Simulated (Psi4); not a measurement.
# A workflow on C3H10OSi (trimethylsilanol)

Aim: a series of 15 runs (BP86/def2-SVP, UBP86/def2-SVP) of C3H10OSi and its partners. 

The results are computed with Psi4 1.11.

### Step 1. Starting point

The species is C3H10OSi (15 atoms), meant as a singlet with charge 0. SMILES: `C[Si](C)(C)O`. The shape is that of a PBE0-D4/def2-TZVP optimisation. This is one conformer, not always the lowest.

Bond lengths: C1–Si2 1.870 Å, Si2–C3 1.870 Å, Si2–C4 1.861 Å, Si2–O5 1.660 Å, C1–H6 1.094 Å, C1–H7 1.094 Å, C1–H8 1.093 Å, C3–H9 1.094 Å, C3–H10 1.093 Å, C3–H11 1.094 Å, C4–H12 1.093 Å, C4–H13 1.093 Å, C4–H14 1.093 Å, O5–H15 0.957 Å. Some angles: C1–Si2–C3 109.3°, C1–Si2–C4 111.0°, C1–Si2–O5 110.3°, C3–Si2–C4 111.0°, C3–Si2–O5 110.3°, C4–Si2–O5 104.8°, Si2–C1–H6 111.5°, Si2–C1–H7 111.0°, Si2–C1–H8 111.0°, Si2–C3–H9 111.5°.

### Step 2. A single-point energy at BP86/def2-SVP (density fitting) (run 1)

File job.dat:

```
memory 1600 MB

molecule {
  0 1
  C
  Si 1 r2
  C 2 r3 1 a3
  C 2 r4 1 a4 3 d4
  O 2 r5 4 a5 3 d5
  H 1 r6 2 a6 5 d6
  H 1 r7 6 a7 2 d7
  H 1 r8 7 a8 6 d8
  H 3 r9 2 a9 5 d9
  H 3 r10 9 a10 2 d10
  H 3 r11 10 a11 9 d11
  H 4 r12 2 a12 5 d12
  H 4 r13 12 a13 2 d13
  H 4 r14 13 a14 12 d14
  H 5 r15 2 a15 4 d15

  r2 = 1.870348
  r3 = 1.87035
  a3 = 109.29622
  r4 = 1.861269
  a4 = 110.98191
  d4 = 122.71937
  r5 = 1.659682
  a5 = 104.83009
  d5 = 119.128
  r6 = 1.093956
  a6 = 111.50108
  d6 = -62.63421
  r7 = 1.093844
  a7 = 107.40548
  d7 = 121.80397
  r8 = 1.093004
  a8 = 107.92362
  d8 = -116.06653
  r9 = 1.093955
  a9 = 111.5001
  d9 = 62.61165
  r10 = 1.092998
  a10 = 107.87091
  d10 = 122.09482
  r11 = 1.093841
  a11 = 107.92343
  d11 = -115.7606
  r12 = 1.093237
  a12 = 111.09162
  d12 = 179.97447
  r13 = 1.092731
  a13 = 108.03862
  d13 = 121.74242
  r14 = 1.092729
  a14 = 107.91637
  d14 = -116.58768
  r15 = 0.957332
  a15 = 117.47125
  d15 = 179.97118
  symmetry c1
}


energy("bp86/def2-SVP")
```

The run is started by

```console
$ psi4 -n 1 job.dat job.out
```

job.out, cut to the lines that bear on the results:

```text
[...]
  Running in c1 symmetry.
[...]
  Nuclear repulsion =  251.489076546056936
[...]
  Multiplicity = 1
[...]
  Nalpha       = 25
  Nbeta        = 25
[...]
    Number of basis functions: 124
[...]
   @DF-RKS iter   1:  -483.99122451648901    2.02104e-01   1.09796e-02 ADIIS/DIIS
[...]
   @DF-RKS iter   9:  -484.91178394423025   -8.58940e-08   6.33853e-07 DIIS
[...]
    Orbital Energies [Eh]
    ---------------------
    Doubly Occupied:
       1A    -65.445742     2A    -18.759612     3A     -9.886394
       4A     -9.886364     5A     -9.883851     6A     -5.054467
       7A     -3.470915     8A     -3.467970     9A     -3.467883
      10A     -0.886545    11A     -0.638954    12A     -0.606446
      13A     -0.605587    14A     -0.474284    15A     -0.383730
      16A     -0.367290    17A     -0.363465    18A     -0.356670
      19A     -0.348374    20A     -0.340982    21A     -0.335718
      22A     -0.294162    23A     -0.288034    24A     -0.253760
      25A     -0.235334
[...]
  @DF-RKS Final Energy:  -484.91178394423025
   => Energetics <=
    Nuclear Repulsion Energy =            251.4890765460569355
    One-Electron Energy =               -1165.1684406463041341
    Two-Electron Energy =                 478.3744002530994521
    DFT Exchange-Correlation Energy =     -49.6068200970824975
    Empirical Dispersion Energy =           0.0000000000000000
    VV10 Nonlocal Energy =                  0.0000000000000000
    Total Energy =                       -484.9117839442302511
[...]
 Multipole Moments:
 ------------------------------------------------------------------------------------
     Multipole            Electronic (a.u.)      Nuclear  (a.u.)        Total (a.u.)
 ------------------------------------------------------------------------------------
 L = 1.  Multiply by 2.5417464519 to convert [e a0] to [Debye]
 Dipole X            :         -3.1447612            2.9763710           -0.1683902
 Dipole Y            :          2.0486296           -2.4253515           -0.3767219
 Dipole Z            :          1.4531588           -1.7207706           -0.2676119
 Magnitude           :                                                    0.4918239
[...]
```

Run time: 17 s. Hardware: 1 thread of AMD EPYC 7R43 (Zen 3), shared host; peak memory 1.1 GiB.

### Step 3. The distorted shape: a single-point energy at BP86/def2-SVP (density fitting) (run 2)

File c3h10osi.sdf:

```

     RDKit          3D

 15 14  0  0  0  0  0  0  0  0999 V2000
   -1.8042    0.3288    0.1491 C   0  0  0  0  0  0  0  0  0  0  0  0
    0.0456    0.3386   -0.1272 Si  0  0  0  0  0  4  0  0  0  0  0  0
    0.9156    0.5079    1.5198 C   0  0  0  0  0  0  0  0  0  0  0  0
    0.5950   -1.2019   -1.0157 C   0  0  0  0  0  0  0  0  0  0  0  0
    0.4719    1.5857   -1.1359 O   0  0  0  0  0  0  0  0  0  0  0  0
   -2.1403    1.2437    0.6458 H   0  0  0  0  0  0  0  0  0  0  0  0
   -2.1018   -0.5141    0.7795 H   0  0  0  0  0  0  0  0  0  0  0  0
   -2.3410    0.2454   -0.7994 H   0  0  0  0  0  0  0  0  0  0  0  0
    0.6646    1.2881    1.9593 H   0  0  0  0  0  0  0  0  0  0  0  0
    2.0005    0.5310    1.3888 H   0  0  0  0  0  0  0  0  0  0  0  0
    0.6739   -0.3310    2.1788 H   0  0  0  0  0  0  0  0  0  0  0  0
    0.3608   -2.0968   -0.4331 H   0  0  0  0  0  0  0  0  0  0  0  0
    1.6734   -1.1851   -1.1913 H   0  0  0  0  0  0  0  0  0  0  0  0
    0.0979   -1.2894   -1.9849 H   0  0  0  0  0  0  0  0  0  0  0  0
    0.2679    2.4758   -0.8484 H   0  0  0  0  0  0  0  0  0  0  0  0
  2  1  1  0
  3  2  1  0
  4  2  1  0
  5  2  1  0
  6  1  1  0
  7  1  1  0
  8  1  1  0
  9  3  1  0
 10  3  1  0
 11  3  1  0
 12  4  1  0
 13  4  1  0
 14  4  1  0
 15  5  1  0
M  END
$$$$
```

File c3h10osi.py:

```python
import psi4
from rdkit import Chem

psi4.set_memory(1600000000)
psi4.set_num_threads(1)
psi4.core.set_output_file('output.dat', False)

rd = Chem.SDMolSupplier('c3h10osi.sdf', removeHs=False, sanitize=False)[0]
xyz = rd.GetConformer().GetPositions()
atoms = '\n'.join(f'{a.GetSymbol()} {x:.4f} {y:.4f} {z:.4f}' for a, (x, y, z) in zip(rd.GetAtoms(), xyz))
geom = psi4.geometry('0 1\n' + atoms + '\nsymmetry c1')

psi4.set_options({
    'basis': 'def2-SVP',
})

result = psi4.energy("bp86")
print(f'total energy {result:.8f} hartree = {result * 27.211386:.5f} eV')
```

The run is started by

```console
$ python c3h10osi.py
```

output.dat, cut to the lines that bear on the results:

```text
[...]
  Running in c1 symmetry.
[...]
  Nuclear repulsion =  252.283158767008160
[...]
  Multiplicity = 1
[...]
  Nalpha       = 25
  Nbeta        = 25
[...]
    Number of basis functions: 124
[...]
   @DF-RKS iter   1:  -483.93989499241889    2.64894e-01   1.11344e-02 DIIS/ADIIS
[...]
   @DF-RKS iter   9:  -484.88455201343760   -7.72092e-08   4.47181e-07 DIIS
[...]
    Orbital Energies [Eh]
    ---------------------
    Doubly Occupied:
       1A    -65.445078     2A    -18.759726     3A     -9.886500
       4A     -9.883049     5A     -9.870422     6A     -5.053882
       7A     -3.470335     8A     -3.467391     9A     -3.467269
      10A     -0.886681    11A     -0.644750    12A     -0.615692
      13A     -0.605479    14A     -0.474741    15A     -0.386326
      16A     -0.375305    17A     -0.364256    18A     -0.356879
      19A     -0.350209    20A     -0.340981    21A     -0.337398
      22A     -0.294636    23A     -0.287964    24A     -0.253651
      25A     -0.235064
[...]
  @DF-RKS Final Energy:  -484.88455201343760
   => Energetics <=
    Nuclear Repulsion Energy =            252.2831587670081603
    One-Electron Energy =               -1166.6356274529889561
    Two-Electron Energy =                 479.1389068389470367
    DFT Exchange-Correlation Energy =     -49.6709901664039180
    Empirical Dispersion Energy =           0.0000000000000000
    VV10 Nonlocal Energy =                  0.0000000000000000
    Total Energy =                       -484.8845520134375988
[...]
 Multipole Moments:
 ------------------------------------------------------------------------------------
     Multipole            Electronic (a.u.)      Nuclear  (a.u.)        Total (a.u.)
 ------------------------------------------------------------------------------------
 L = 1.  Multiply by 2.5417464519 to convert [e a0] to [Debye]
 Dipole X            :          1.0352821           -1.2526235           -0.2173414
 Dipole Y            :          3.0820087           -2.8584560            0.2235527
 Dipole Z            :         -2.4420280            2.8525298            0.4105018
 Magnitude           :                                                    0.5154851
[...]
```

On the terminal:

```text
total energy -484.88455201 hartree = -13194.38071 eV
```

Run time: 17 s. Hardware: 1 thread of AMD EPYC 7R43 (Zen 3), shared host; peak memory 1.2 GiB.

Runs 3 to 4 aren't shown in full; the table further down has their settings and results.

### Step 4. The distorted shape: a single-point energy at UBP86/def2-SVP (density fitting) (run 5)

File calc.inp:

```
memory 1600 MB

molecule system {
  0 1
  C
  Si 1 r2
  C 2 r3 1 a3
  C 2 r4 1 a4 3 d4
  O 2 r5 4 a5 3 d5
  H 1 r6 2 a6 5 d6
  H 1 r7 6 a7 2 d7
  H 1 r8 7 a8 6 d8
  H 3 r9 2 a9 5 d9
  H 3 r10 9 a10 2 d10
  H 3 r11 10 a11 9 d11
  H 4 r12 2 a12 5 d12
  H 4 r13 12 a13 2 d13
  H 4 r14 13 a14 12 d14
  H 5 r15 2 a15 4 d15

  r2 = 1.870348
  r3 = 1.87035
  a3 = 109.29622
  r4 = 1.861269
  a4 = 110.98191
  d4 = 122.71937
  r5 = 1.659682
  a5 = 104.83009
  d5 = 119.128
  r6 = 1.093956
  a6 = 111.50108
  d6 = -62.63421
  r7 = 1.093844
  a7 = 107.40548
  d7 = 121.80397
  r8 = 1.093004
  a8 = 107.92362
  d8 = -116.06653
  r9 = 1.422101
  a9 = 111.50011
  d9 = 62.61165
  r10 = 1.092998
  a10 = 107.8709
  d10 = 122.09482
  r11 = 1.093841
  a11 = 107.92343
  d11 = -115.7606
  r12 = 1.093237
  a12 = 111.09162
  d12 = 179.97447
  r13 = 1.092731
  a13 = 108.03862
  d13 = 121.74242
  r14 = 1.092729
  a14 = 107.91637
  d14 = -116.58768
  r15 = 0.957332
  a15 = 117.47125
  d15 = 179.97118
  units angstrom
  symmetry c1
}

set {
  basis def2-SVP
  reference uks
  guess_mix true
}

set reference uhf
set stability_analysis follow
set max_attempts 5
energy('scf')
set reference uks
set stability_analysis none
set guess read
set guess_mix false

e_tot = energy('bp86')
print_variables()
```

The run is started by

```console
$ psi4 -i calc.inp -o calc.out -n 1
```

calc.out, cut to the lines that bear on the results:

```text
[...]
  Running in c1 symmetry.
[...]
  Nuclear repulsion =  250.284641710311632
[...]
  Multiplicity = 1
[...]
  Nalpha       = 25
  Nbeta        = 25
[...]
    Number of basis functions: 124
[...]
   @DF-UHF iter   1:  -482.80008258849273   -8.90901e-01   5.04474e-03 ADIIS/DIIS
[...]
   @DF-UKS iter   7:  -484.88006908793704   -2.04788e-08   9.55600e-07 DIIS
[...]
   @S^2 Observed:                4.117595154E-12
[...]
    Orbital Energies [Eh]
    ---------------------
    Alpha Occupied:
       1A    -65.448215     2A    -18.759776     3A     -9.912926
       4A     -9.887023     5A     -9.886464     6A     -5.056805
       7A     -3.473230     8A     -3.470330     9A     -3.470252
      10A     -0.886610    11A     -0.637562    12A     -0.607179
      13A     -0.595764    14A     -0.474390    15A     -0.384819
      16A     -0.366458    17A     -0.359778    18A     -0.357541
      19A     -0.346104    20A     -0.342326    21A     -0.319250
      22A     -0.292525    23A     -0.288135    24A     -0.254727
      25A     -0.236726
    Alpha Virtual:
[...]
  @DF-UKS Final Energy:  -484.88006908793704
   => Energetics <=
    Nuclear Repulsion Energy =            250.2846417103116607
    One-Electron Energy =               -1162.7315233249219091
    Two-Electron Energy =                 477.0851971009051340
    DFT Exchange-Correlation Energy =     -49.5183845742319448
    Empirical Dispersion Energy =           0.0000000000000000
    VV10 Nonlocal Energy =                  0.0000000000000000
    Total Energy =                       -484.8800690879370450
[...]
 Multipole Moments:
 ------------------------------------------------------------------------------------
     Multipole            Electronic (a.u.)      Nuclear  (a.u.)        Total (a.u.)
 ------------------------------------------------------------------------------------
 L = 1.  Multiply by 2.5417464519 to convert [e a0] to [Debye]
 Dipole X            :         -2.8349942            2.7587760           -0.0762182
 Dipole Y            :          2.2646181           -2.5631813           -0.2985632
 Dipole Z            :          1.5736216           -1.8115395           -0.2379179
 Magnitude           :                                                    0.3892996
[...]
```

It took 30 s on 1 thread of AMD EPYC 7R43 (Zen 3), shared host; peak memory 1.2 GiB.

Runs 6 to 14 aren't shown in full; the table further down has their settings and results.

[end of part 1 of 2]
